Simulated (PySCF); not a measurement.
# C23H29OS2+: NMR shifts, electronic excitations

Aim: compute the NMR shifts, electronic excitations of C23H29OS2+ (`CC(C)(C)C1=CC(=C/C=C/C=C/C=C/c2scc[s+]2)C=C(C(C)(C)C)O1`).

Programs: PySCF 2.14.0, with routines of our own; each step states its level. All values are computed. Atoms count from 0.

## 1. The starting structure

55 atoms, charge 1, multiplicity 1; geometry from: GFN2-xTB.

## 2. NMR shifts: GIAO KT2/pcSseg-1

Job settings and geometry (Å):

```
{"job": {"kind": "nmr", "basis": "pcSseg-1", "pop": false, "xc": "KT2", "grid": 1}, "charge": 1, "multiplicity": 1}
C     -5.329647    -2.421470    -0.359610
C     -4.211827    -2.544083    -1.406111
C     -3.947102    -4.025538    -1.714608
C     -4.627203    -1.821266    -2.686620
C     -2.949948    -1.962165    -0.809158
C     -2.226617    -0.923363    -1.301800
C     -1.044286    -0.479110    -0.642811
C     -0.313406     0.593352    -1.170598
C      0.868159     1.109326    -0.680187
C      1.506533     2.207596    -1.252281
C      2.691231     2.740488    -0.788248
C      3.283825     3.877785    -1.336046
C      4.459821     4.426523    -0.877570
C      5.013126     5.595615    -1.401626
C      6.182600     6.169315    -0.967059
S      7.181502     5.510178     0.299310
C      8.380177     6.760320     0.228121
C      8.201534     7.733498    -0.667796
S      6.787259     7.644057    -1.665978
C     -0.701143    -1.184963     0.544796
C     -1.474273    -2.212773     0.982772
C     -1.235696    -3.049397     2.219825
C     -2.463220    -2.906479     3.131484
C      0.017444    -2.614126     2.977714
C     -1.085681    -4.511837     1.775440
O     -2.572345    -2.590688     0.313678
H     -5.072085    -2.960312     0.548547
H     -5.505496    -1.377428    -0.109056
H     -6.251177    -2.839276    -0.754741
H     -4.838596    -4.478365    -2.138874
H     -3.684622    -4.569620    -0.811093
H     -3.135572    -4.127174    -2.432021
H     -3.858445    -1.902413    -3.450889
H     -5.534134    -2.275374    -3.076384
H     -4.835343    -0.771588    -2.495756
H     -2.539316    -0.425067    -2.202164
H     -0.725574     1.056185    -2.057958
H      1.334984     0.659139     0.185766
H      1.034315     2.677786    -2.105152
H      3.184370     2.264200     0.050715
H      2.780325     4.365352    -2.160566
H      4.985618     3.937770    -0.066609
H      4.489138     6.098175    -2.202651
H      9.204159     6.686716     0.913535
H      8.859886     8.568776    -0.821020
H      0.170768    -0.899940     1.103109
H     -2.327260    -3.506224     4.026671
H     -3.363567    -3.245285     2.625978
H     -2.599740    -1.869358     3.429973
H      0.906577    -2.718043     2.360782
H     -0.066528    -1.585429     3.319347
H      0.142788    -3.246719     3.852166
H     -1.981611    -4.856059     1.265693
H     -0.237447    -4.622212     1.103276
H     -0.921346    -5.144327     2.642878
```

Level: GIAO KT2/pcSseg-1 NMR shielding, non-relativistic, gas phase.

Command:

```sh
$ OMP_NUM_THREADS=2 python large_run.py task.json out
```

The driver reads the jobs from task.json and runs them one after another.

Output:

```text
start: PBE on a coarse grid of 44729 points
cycle   1  E = -1762.9354470054  dE =  3.608e+00  |g| = 1.142e+00  |ddm| = 7.540e+00
cycle   2  E = -1761.9991041541  dE =  9.363e-01  |g| = 2.031e+00  |ddm| = 3.294e+00
cycle   3  E = -1763.0428659887  dE = -1.044e+00  |g| = 7.795e-01  |ddm| = 3.060e+00
cycle   4  E = -1763.2653599014  dE = -2.225e-01  |g| = 2.063e-01  |ddm| = 1.288e+00
cycle   5  E = -1763.2493449014  dE =  1.601e-02  |g| = 2.581e-01  |ddm| = 7.165e-01
cycle   6  E = -1763.2733268431  dE = -2.398e-02  |g| = 1.333e-01  |ddm| = 6.583e-01
cycle   7  E = -1763.2806016049  dE = -7.275e-03  |g| = 3.214e-02  |ddm| = 2.533e-01
cycle   8  E = -1763.2808189180  dE = -2.173e-04  |g| = 1.429e-02  |ddm| = 4.500e-02
cycle   9  E = -1763.2808578240  dE = -3.891e-05  |g| = 7.473e-03  |ddm| = 2.080e-02
final grid: 190414 points
cycle  10  E = -1788.5128371572  dE = -6.286e-02  |g| = 2.225e-01  |ddm| = 8.732e-01
cycle  11  E = -1788.4821470272  dE =  3.069e-02  |g| = 3.635e-01  |ddm| = 5.718e-01
cycle  12  E = -1788.5050741977  dE = -2.293e-02  |g| = 1.830e-01  |ddm| = 7.082e-01
cycle  13  E = -1788.5150652316  dE = -9.991e-03  |g| = 9.774e-02  |ddm| = 4.092e-01
cycle  14  E = -1788.5179760738  dE = -2.911e-03  |g| = 3.788e-02  |ddm| = 1.979e-01
cycle  15  E = -1788.5186180679  dE = -6.420e-04  |g| = 9.185e-03  |ddm| = 9.132e-02
cycle  16  E = -1788.5186564908  dE = -3.842e-05  |g| = 4.379e-03  |ddm| = 2.560e-02
cycle  17  E = -1788.5186649305  dE = -8.440e-06  |g| = 1.343e-03  |ddm| = 7.492e-03
cycle  18  E = -1788.5186645205  dE =  4.100e-07  |g| = 3.109e-04  |ddm| = 1.705e-03
cycle  19  E = -1788.5186640438  dE =  4.767e-07  |g| = 7.565e-05  |ddm| = 7.337e-04
converged SCF energy = -1788.5186640438

GIAO shielding tensors (ppm)
atom      isotropic    diamagn.    paramagn.     s11        s22        s33       span
  0 C      154.771     248.835     -94.064    136.932    143.395    183.987     47.054
  1 C      142.298     249.594    -107.297    133.429    139.042    154.421     20.993
  2 C      154.683     248.633     -93.950    136.800    143.345    183.902     47.102
  3 C      158.322     251.268     -92.946    144.360    146.607    183.998     39.638
  4 C       11.487     265.066    -253.579    -81.767     17.190     99.038    180.805
  5 C       75.981     259.849    -183.868     -2.865     77.052    153.758    156.623
  6 C       42.856     261.505    -218.649    -25.356    -13.680    167.603    192.959
  7 C       65.898     257.156    -191.257     -3.598     68.592    132.700    136.298
  8 C       47.369     263.326    -215.957    -40.137     28.273    153.970    194.107
  9 C       55.850     255.902    -200.052    -19.599     48.901    138.249    157.847
 10 C       41.179     258.493    -217.314    -41.999     27.265    138.271    180.271
 11 C       58.321     254.426    -196.106    -12.826     49.197    138.591    151.417
 12 C       48.634     253.850    -205.216    -30.281     38.961    137.224    167.505
 13 C       70.097     256.344    -186.246     -4.549     67.194    147.647    152.195
 14 C       23.681     254.850    -231.169    -23.916      5.086     89.874    113.790
 15 S      276.500    1061.520    -785.020    126.548    349.332    353.620    227.071
 16 C       62.888     275.622    -212.734     -9.430     75.533    122.562    131.992
 17 C       62.735     273.219    -210.484    -10.690     74.885    124.010    134.699
 18 S      249.898    1052.061    -802.164    119.645    301.770    328.279    208.634
 19 C       83.752     265.820    -182.069      0.114     79.861    171.279    171.166
 20 C       12.646     269.212    -256.566    -78.393     16.986     99.346    177.740
 21 C      142.282     248.380    -106.098    134.108    138.333    154.404     20.295
 22 C      154.743     249.365     -94.623    136.959    143.284    183.984     47.025
 23 C      158.260     254.713     -96.453    144.247    146.541    183.994     39.748
 24 C      154.622     249.205     -94.583    136.835    143.102    183.929     47.094
 25 O       58.669     411.382    -352.713    -94.268    -48.475    318.749    413.017
 26 H       29.767      32.854      -3.088     24.461     29.996     34.843     10.382
 27 H       30.361      32.201      -1.841     27.563     27.635     35.884      8.321
 28 H       30.171      28.449       1.722     26.326     27.760     36.427     10.100
 29 H       30.174      28.262       1.912     26.315     27.776     36.432     10.117
 30 H       29.771      32.701      -2.930     24.461     29.995     34.858     10.396
 31 H       30.366      31.917      -1.551     27.592     27.630     35.877      8.285
 32 H       30.161      32.744      -2.583     26.348     28.145     35.992      9.644
 33 H       30.205      28.597       1.608     25.985     28.344     36.287     10.302
 34 H       30.162      32.876      -2.714     26.328     28.128     36.029      9.701
 35 H       25.236      41.859     -16.623     20.619     23.264     31.825     11.206
 36 H       25.522      39.608     -14.087     21.943     23.946     30.676      8.733
 37 H       24.340      42.711     -18.371     21.023     21.420     30.576      9.553
 38 H       25.042      37.651     -12.609     22.400     22.575     30.153      7.753
 39 H       24.699      39.729     -15.030     21.274     22.727     30.095      8.820
 40 H       25.260      35.451     -10.191     22.676     22.928     30.175      7.499
 41 H       24.610      33.992      -9.382     20.918     21.438     31.473     10.555
 42 H       24.908      30.012      -5.105     21.127     23.405     30.192      9.065
 43 H       24.823      26.551      -1.728     21.350     24.454     28.666      7.316
 44 H       24.813      19.877       4.936     21.599     24.134     28.706      7.107
 45 H       24.754      44.279     -19.525     18.948     23.136     32.179     13.231
 46 H       30.169      29.717       0.453     26.298     27.809     36.400     10.101
 47 H       29.742      33.481      -3.739     24.401     29.886     34.940     10.539
 48 H       30.361      33.266      -2.905     27.447     27.796     35.840      8.393
 49 H       30.135      36.134      -5.999     26.270     28.127     36.007      9.737
 50 H       30.137      36.270      -6.134     26.343     28.112     35.955      9.612
 51 H       30.185      32.639      -2.455     25.891     28.502     36.161     10.270
 52 H       29.731      33.315      -3.584     24.391     29.886     34.915     10.524
 53 H       30.358      32.963      -2.605     27.444     27.805     35.823      8.379
 54 H       30.166      29.524       0.642     26.308     27.792     36.399     10.091
```

Run time: 44 s. Hardware: 2 threads of Intel Xeon Platinum 8375C at 2.90GHz, shared host; peak memory 1.2 GiB.

The references, computed at this level on geometries of the same kind, shield at (ppm): ¹H TMS 31.62, ¹³C TMS 185.6, ¹⁷O H2O 332.3. Their shielding less the atom's gives the shift. The references are single molecules in the gas phase, so shifts against H2O, NH3, PH3, H3PO4 or CFCl3 are not on the usual liquid scales and can be off by tens of ppm. Atoms listed in one row are averaged.

| atoms | environment | σ (ppm) | δ (ppm) |
| --- | --- | --- | --- |
| C4 | alkene carbon bearing oxygen | 11.5 | 174.1 |
| C20 | alkene carbon bearing oxygen | 12.6 | 173.0 |
| C14 | substituted aromatic carbon next to the ring sulfur | 23.7 | 161.9 |
| C10 | alkene CH | 41.2 | 144.4 |
| C6 | fully substituted alkene carbon | 42.9 | 142.7 |
| C8 | alkene CH | 47.4 | 138.2 |
| C12 | alkene CH | 48.6 | 137.0 |
| C9 | alkene CH | 55.9 | 129.7 |
| C11 | alkene CH | 58.3 | 127.3 |
| C17 | aromatic CH next to the ring sulfur | 62.7 | 122.9 |
| C16 | aromatic CH next to the ring sulfur | 62.9 | 122.7 |
| C7 | alkene CH | 65.9 | 119.7 |
| C13 | alkene CH | 70.1 | 115.5 |
| C5 | β carbon of an enol-ether or enamine type C=C | 76.0 | 109.6 |
| C19 | β carbon of an enol-ether or enamine type C=C | 83.8 | 101.8 |
| C21 | allylic quaternary sp3 carbon | 142.3 | 43.3 |
| C1 | allylic quaternary sp3 carbon | 142.3 | 43.3 |
| C22, C23, C24 | methyl carbon | 155.9 | 29.7 |
| C0, C2, C3 | methyl carbon | 155.9 | 29.7 |
| H37 | hydrogen on an alkene CH | 24.34 | 7.28 |
| H41 | hydrogen on an alkene CH | 24.61 | 7.01 |
| H39 | hydrogen on an alkene CH | 24.70 | 6.92 |
| H45 | hydrogen on a β carbon of an enol-ether or enamine type C=C | 24.75 | 6.87 |
| H44 | hydrogen on an aromatic CH next to the ring sulfur | 24.81 | 6.81 |
| H43 | hydrogen on an aromatic CH next to the ring sulfur | 24.82 | 6.80 |
| H42 | hydrogen on an alkene CH | 24.91 | 6.72 |
| H38 | hydrogen on an alkene CH | 25.04 | 6.58 |
| H35 | hydrogen on a β carbon of an enol-ether or enamine type C=C | 25.24 | 6.39 |
| H40 | hydrogen on an alkene CH | 25.26 | 6.36 |
| H36 | hydrogen on an alkene CH | 25.52 | 6.10 |
| H46, H47, H48, H49, H50 and 4 more | hydrogen on a methyl carbon | 30.11 | 1.51 |
| H26, H27, H28, H29, H30 and 4 more | hydrogen on a methyl carbon | 30.13 | 1.50 |
| S18 | aromatic ring sulfur | 250 | – |
| S15 | aromatic ring sulfur | 276 | – |
| O25 | ether oxygen | 58.7 | 273.7 |

Ring of atoms C4, C5, C6, C19, C20, O25: NICS(0) -0.8, NICS(1) -4.2, NICS(1)zz -4.4 ppm (means of both faces).

Ring of atoms C14, S15, C16, C17, S18: NICS(0) -8.7, NICS(1) -6.2, NICS(1)zz -9.6 ppm (means of both faces).

## 3. Electronic excitations: TDA HF/def2-SVP

The job, as its differences from that of step 2:

```diff
@@ -1,2 +1,2 @@
-{"job": {"kind": "nmr", "basis": "pcSseg-1", "pop": false, "xc": "KT2", "grid": 1}, "charge": 1, "multiplicity": 1}
+{"job": {"kind": "uv", "basis": "def2-SVP", "grid": 1, "kgrid": 1, "vcut": 0.3, "nstates": 10, "ntriplets": 0, "tda": true, "delta": [], "pop": false, "xc": "HF"}, "charge": 1, "multiplicity": 1}
 C     -5.329647    -2.421470    -0.359610
```

Method: TDA HF/def2-SVP, vertical, gas phase, core orbitals frozen in the response, virtual orbitals cut by energy.

Output:

```text
start: PBE on a coarse grid of 44729 points
cycle   1  E = -1762.0807248926  dE =  3.401e+00  |g| = 1.066e+00  |ddm| = 8.773e+00
cycle   2  E = -1761.1603454868  dE =  9.204e-01  |g| = 1.952e+00  |ddm| = 3.794e+00
cycle   3  E = -1762.1818798903  dE = -1.022e+00  |g| = 7.562e-01  |ddm| = 3.415e+00
cycle   4  E = -1762.3911194295  dE = -2.092e-01  |g| = 1.907e-01  |ddm| = 1.376e+00
cycle   5  E = -1762.3714690973  dE =  1.965e-02  |g| = 2.633e-01  |ddm| = 8.139e-01
cycle   6  E = -1762.3979157324  dE = -2.645e-02  |g| = 1.267e-01  |ddm| = 7.591e-01
cycle   7  E = -1762.4046864372  dE = -6.771e-03  |g| = 3.030e-02  |ddm| = 2.834e-01
cycle   8  E = -1762.4048912762  dE = -2.048e-04  |g| = 1.355e-02  |ddm| = 4.913e-02
cycle   9  E = -1762.4049286406  dE = -3.736e-05  |g| = 6.942e-03  |ddm| = 2.244e-02
final grid: 190414 points
cycle  10  E = -1756.5159270027  dE = -1.923e-01  |g| = 2.072e-01  |ddm| = 2.602e+00
cycle  11  E = -1756.5324967024  dE = -1.657e-02  |g| = 7.493e-02  |ddm| = 5.040e-01
cycle  12  E = -1756.5360114865  dE = -3.515e-03  |g| = 4.289e-02  |ddm| = 1.690e-01
cycle  13  E = -1756.5374336540  dE = -1.422e-03  |g| = 1.739e-02  |ddm| = 1.090e-01
cycle  14  E = -1756.5378113055  dE = -3.777e-04  |g| = 9.139e-03  |ddm| = 5.595e-02
cycle  15  E = -1756.5379182250  dE = -1.069e-04  |g| = 2.853e-03  |ddm| = 4.158e-02
cycle  16  E = -1756.5379259627  dE = -7.738e-06  |g| = 1.057e-03  |ddm| = 8.772e-03
cycle  17  E = -1756.5379300385  dE = -4.076e-06  |g| = 4.991e-04  |ddm| = 3.758e-03
cycle  18  E = -1756.5379271950  dE =  2.844e-06  |g| = 3.082e-04  |ddm| = 2.062e-03
cycle  19  E = -1756.5379362684  dE = -9.073e-06  |g| = 1.581e-04  |ddm| = 1.764e-03
cycle  20  E = -1756.5379323272  dE =  3.941e-06  |g| = 6.528e-05  |ddm| = 1.427e-03
converged SCF energy = -1756.5379323272

Static polarisability (au): isotropic 449.991, principal 91.713 205.924 1052.335

Singlet excitations
state   eV       nm        f      main configurations
  1   2.8096    441.3   3.15418   H->L 0.87
  2   4.9409    250.9   0.11777   H-1->L 0.79, H->L+1 0.08
  3   5.4974    225.5   0.00023   H->L+4 0.58, H-1->L+4 0.23
  4   5.6423    219.7   0.17248   H->L+1 0.81
  5   5.9579    208.1   0.21011   H-3->L 0.63, H-3->L+1 0.16
  6   6.3943    193.9   0.08064   H->L+3 0.62, H-1->L+3 0.20
  7   6.5777    188.5   0.10696   H-2->L 0.54, H->L+2 0.14
  8   6.6972    185.1   0.03094   H->L+2 0.43, H-2->L 0.21, H-1->L+2 0.13
  9   6.7018    185.0   0.00258   H-4->L+4 0.21, H->L+8 0.18, H->L+9 0.11
 10   7.3185    169.4   0.11116   H-4->L 0.46, H-4->L+1 0.15, H->L+5 0.10
```

Wall time 41 s (2 threads of Intel Xeon Platinum 8375C at 2.90GHz, shared host); peak memory 1.2 GiB.

Frontier orbitals and where they lie:

| orbital | eV | atoms |
| --- | --- | --- |
| HOMO−4 | -13.62 | S18 45 %, S15 45 %, C16 5 % |
| HOMO−3 | -13.09 | C19 27 %, C5 21 %, C20 19 % |
| HOMO−2 | -13.06 | C11 15 %, C8 11 %, C17 11 % |
| HOMO−1 | -11.17 | C7 16 %, C10 10 %, S15 8 % |
| HOMO | -9.19 | C11 15 %, C13 15 %, C9 14 % |
| LUMO | -2.99 | C8 17 %, C10 16 %, C6 16 % |
| LUMO+1 | -0.61 | C14 16 %, C6 12 %, C9 10 % |
| LUMO+2 | 0.66 | C20 27 %, C19 21 %, C5 18 % |
| LUMO+3 | 1.30 | C17 41 %, C16 40 %, S18 8 % |

With each of the 10 states as a Gaussian band of 0.4 eV half-width at 1/e, the curve within the window shown has maxima at 442 nm (ε 130,000), 211 nm (ε 14,000), 171 nm (ε 4,900) L/(mol cm). Beyond the last state computed it falls off for lack of states. The curve at chosen wavelengths:

```csv
nm,ε (L/mol/cm)
163,2577
179,5236
195,10486
211,13969
227,8543
243,5274
259,4228
274,1657
290,309
306,43
322,144
338,1237
354,6221
370,20134
386,45913
402,79179
418,109184
434,125819
450,125506
465,112633
481,91606
497,69058
513,48993
529,33118
545,21550
561,13611
```

Ground-state properties from the same run:

| property | computed |
| --- | --- |
| polarisability (Å³) | 66.68 |
| HOMO–LUMO gap (eV) | 6.20 |
| −ε(HOMO) (eV) | 9.19 |

## 4. Electronic excitations: TDDFT PBE0/6-31G*

The job, as its differences from that of step 3:

```diff
@@ -1,2 +1,2 @@
-{"job": {"kind": "uv", "basis": "def2-SVP", "grid": 1, "kgrid": 1, "vcut": 0.3, "nstates": 10, "ntriplets": 0, "tda": true, "delta": [], "pop": false, "xc": "HF"}, "charge": 1, "multiplicity": 1}
+{"job": {"kind": "uv", "basis": "6-31G*", "grid": 1, "kgrid": 1, "vcut": 0.3, "nstates": 3, "ntriplets": 2, "tda": false, "delta": [], "pop": false, "xc": "PBE0", "scf": {"aux": "def2-universal-jkfit"}}, "charge": 1, "multiplicity": 1}
 C     -5.329647    -2.421470    -0.359610
```

Method: TDDFT PBE0/6-31G*, vertical, gas phase, core orbitals frozen in the response, virtual orbitals cut by energy.

Output:

```text
final grid: 190414 points
cycle   1  E = -1763.6151700060  dE =  4.640e+00  |g| = 7.985e-01  |ddm| = 7.334e+00
cycle   2  E = -1763.4170524843  dE =  1.981e-01  |g| = 1.118e+00  |ddm| = 2.024e+00
cycle   3  E = -1763.7448960292  dE = -3.278e-01  |g| = 3.381e-01  |ddm| = 1.650e+00
cycle   4  E = -1763.7826101474  dE = -3.771e-02  |g| = 9.312e-02  |ddm| = 5.552e-01
cycle   5  E = -1763.7842679987  dE = -1.658e-03  |g| = 5.368e-02  |ddm| = 1.694e-01
cycle   6  E = -1763.7851390010  dE = -8.710e-04  |g| = 1.799e-02  |ddm| = 9.664e-02
cycle   7  E = -1763.7852523258  dE = -1.133e-04  |g| = 5.937e-03  |ddm| = 3.170e-02
cycle   8  E = -1763.7852598751  dE = -7.549e-06  |g| = 1.240e-03  |ddm| = 7.766e-03
cycle   9  E = -1763.7852595144  dE =  3.607e-07  |g| = 6.609e-04  |ddm| = 2.421e-03
cycle  10  E = -1763.7852635159  dE = -4.001e-06  |g| = 2.347e-04  |ddm| = 1.220e-03
cycle  11  E = -1763.7852621048  dE =  1.411e-06  |g| = 9.446e-05  |ddm| = 4.140e-04
converged SCF energy = -1763.7852621048

Static polarisability (au): isotropic 552.490, principal 119.338 263.702 1274.430

Singlet excitations
state   eV       nm        f      main configurations
  1   2.2779    544.3   2.31061   H->L 0.98
  2   3.3200    373.4   0.16823   H-1->L 0.68, H->L+1 0.31
  3   3.8803    319.5   0.00070   H->L+3 0.94

Triplet excitations (Tamm-Dancoff, eV): 0.9914 2.3087
```

It took 1.7 min on 2 threads of Intel Xeon Platinum 8375C at 2.90GHz, shared host; peak memory 1.4 GiB.

## 5. NMR shifts: GIAO PW91/6-31+G*

The job, as its differences from that of step 4:

```diff
@@ -1,2 +1,2 @@
-{"job": {"kind": "uv", "basis": "6-31G*", "grid": 1, "kgrid": 1, "vcut": 0.3, "nstates": 3, "ntriplets": 2, "tda": false, "delta": [], "pop": false, "xc": "PBE0", "scf": {"aux": "def2-universal-jkfit"}}, "charge": 1, "multiplicity": 1}
+{"job": {"kind": "nmr", "basis": "6-31+G*", "pop": false, "xc": "PW91", "scf": {"aux": "STO-3G", "max_cycle": 60}}, "charge": 1, "multiplicity": 1}
 C     -5.329647    -2.421470    -0.359610
```

Level: GIAO PW91/6-31+G* NMR shielding, non-relativistic, gas phase.

Output:

```text
final grid: 400723 points
cycle   1  E = -1807.7944551861  dE = -1.891e+01  |g| = 1.878e+00  |ddm| = 1.221e+06
cycle   2  E = -1680.3139156638  dE =  1.275e+02  |g| = 1.294e+01  |ddm| = 1.291e+05
cycle   3  E = -1795.0357146407  dE = -1.147e+02  |g| = 4.721e+00  |ddm| = 2.523e+04
cycle   4  E = -1805.6613904148  dE = -1.063e+01  |g| = 2.502e+00  |ddm| = 1.568e+04
cycle   5  E = -1804.3981802624  dE =  1.263e+00  |g| = 2.963e+00  |ddm| = 3.040e+04
cycle   6  E = -1809.0403624024  dE = -4.642e+00  |g| = 8.999e-01  |ddm| = 3.031e+04
cycle   7  E = -1808.2604325555  dE =  7.799e-01  |g| = 1.508e+00  |ddm| = 2.878e+03
cycle   8  E = -1808.7914542531  dE = -5.310e-01  |g| = 1.121e+00  |ddm| = 2.349e+03
cycle   9  E = -1809.2586768624  dE = -4.672e-01  |g| = 6.033e-01  |ddm| = 7.271e+02
cycle  10  E = -1808.8279217135  dE =  4.308e-01  |g| = 1.107e+00  |ddm| = 1.556e+03
[... 40 cycles left out ...]
cycle  51  E = -1809.0899885936  dE = -1.186e-01  |g| = 8.231e-01  |ddm| = 1.651e+03
cycle  52  E = -1809.0503197971  dE =  3.967e-02  |g| = 8.563e-01  |ddm| = 1.775e+02
cycle  53  E = -1809.0466549522  dE =  3.665e-03  |g| = 8.508e-01  |ddm| = 8.553e+01
cycle  54  E = -1809.0707775142  dE = -2.412e-02  |g| = 8.314e-01  |ddm| = 2.292e+02
cycle  55  E = -1804.3947516634  dE =  4.676e+00  |g| = 2.732e+00  |ddm| = 7.079e+03
cycle  56  E = -1809.1445785947  dE = -4.750e+00  |g| = 8.021e-01  |ddm| = 5.546e+03
cycle  57  E = -1809.2111598572  dE = -6.658e-02  |g| = 6.585e-01  |ddm| = 1.228e+03
cycle  58  E = -1809.1558765302  dE =  5.528e-02  |g| = 8.281e-01  |ddm| = 1.548e+03
cycle  59  E = -1805.4790412325  dE =  3.677e+00  |g| = 2.413e+00  |ddm| = 2.619e+03
cycle  60  E = -1808.6746985495  dE = -3.196e+00  |g| = 1.200e+00  |ddm| = 2.033e+03
SCF not converged, last energy = -1808.6746985495
```

Wall time 3.7 min (2 threads of Intel Xeon Platinum 8375C at 2.90GHz, shared host); peak memory 0.98 GiB.

Diagnosis: After 60 cycles the gradient is still 1.2e+00. Numbers printed on the way are no properties of the molecule.

[end of part 1 of 2]
